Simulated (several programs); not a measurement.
# InS (GaSe-type monolayer) from semi-empirical methods to plane-wave DFT

InS as a GaSe-type monolayer, relaxed with r2SCAN in the unnamed code, was computed with several methods. In-plane lattice: a = 3.882 Å, b = 3.882 Å, γ = 120.0°; thickness between the outer nuclei 5.14 Å. Around In lie 3 S at 2.53 Å and 1 In at 2.80 Å; around S lie 3 In at 2.53 Å. The calculation is spin-unpolarised, and the structure need not be a phase that has been made.

```xyz
4
Lattice="3.8818 0.0000 0.0000 -1.9409 3.3618 0.0000 0.0000 0.0000 33.5086" Properties=species:S:1:pos:R:3 pbc="T T F"
In    0.0000    2.2412   12.4000
In    0.0000    2.2412    9.6000
S     1.9409    1.1206   13.5678
S     1.9409    1.1206    8.4322
```
Two periodic directions, a and b.

Gaps and times are for a single point on this cell. Times are rough, from shared hosts (AMD EPYC 7R13 Processor; Arm Neoverse V2; NVIDIA H100 80GB HBM3), and each method has its own mesh and cell size. PM6 (MOPAC), PM7 (MOPAC), GFN2-xTB (tblite) treat a cluster of cells at its zone centre, which samples few k points: where these miss a band edge, the gap comes out too large for that reason alone. Gaps from k meshes are read at a limited set of points (mesh, symmetry points, PBE's band edges), so each method's own least gap may be somewhat smaller. xTB and the PM methods were fitted mostly to molecules, and can miss a solid's gap by electronvolts. Minimal bases can be far off for gaps. Times of the plane-wave ladder aren't listed, since it ran on unlike processors and cards. GLLB-SC's gap includes the derivative discontinuity. d marks a direct gap, i an indirect one (no mark: not told apart), a dash a value that wasn't computed or didn't pass its checks.

```csv
method,kind,gap (eV),atoms computed,processor time
GFN2-xTB (tblite),tight binding,1.38,cluster,–
PM7 (MOPAC),semi-empirical,7.24,cluster,–
PM6 (MOPAC),semi-empirical,6.28,cluster,–
light PBE (260 eV and a coarse mesh),light plane-wave,1.77 i,4,4.5 s
PBE/single zeta (GPAW),small basis,1.35 i,4,–
LDA,semilocal,1.59 i,4,–
PBE,semilocal,1.78 i,4,–
PBE+SOC,semilocal,1.78 i,4,–
r2SCAN,semilocal,2.21 i,4,–
PBE0,hybrid,3.32 i,4,–
r2SCANh,hybrid,2.75 i,4,–
HSE06,hybrid,2.64 i,4,–
Hartree-Fock,exact exchange,8.40 i,4,–
GLLB-SC (GPAW),model potential,3.11,4,–
HSE06+SOC,hybrid,2.64 i,4,–
```

Against HSE06 (2.64 eV) and with closed or daggered gaps left aside, the nearest gap at the points sampled is that of HSE06+SOC (0.00 eV) and the farthest that of Hartree-Fock (+5.76 eV). HSE06 is only a yardstick of convenience, and nearness to it can be luck.

Runs without a result: GFN1-xTB (tblite) (single point).

Only the rows marked +SOC include spin-orbit coupling.
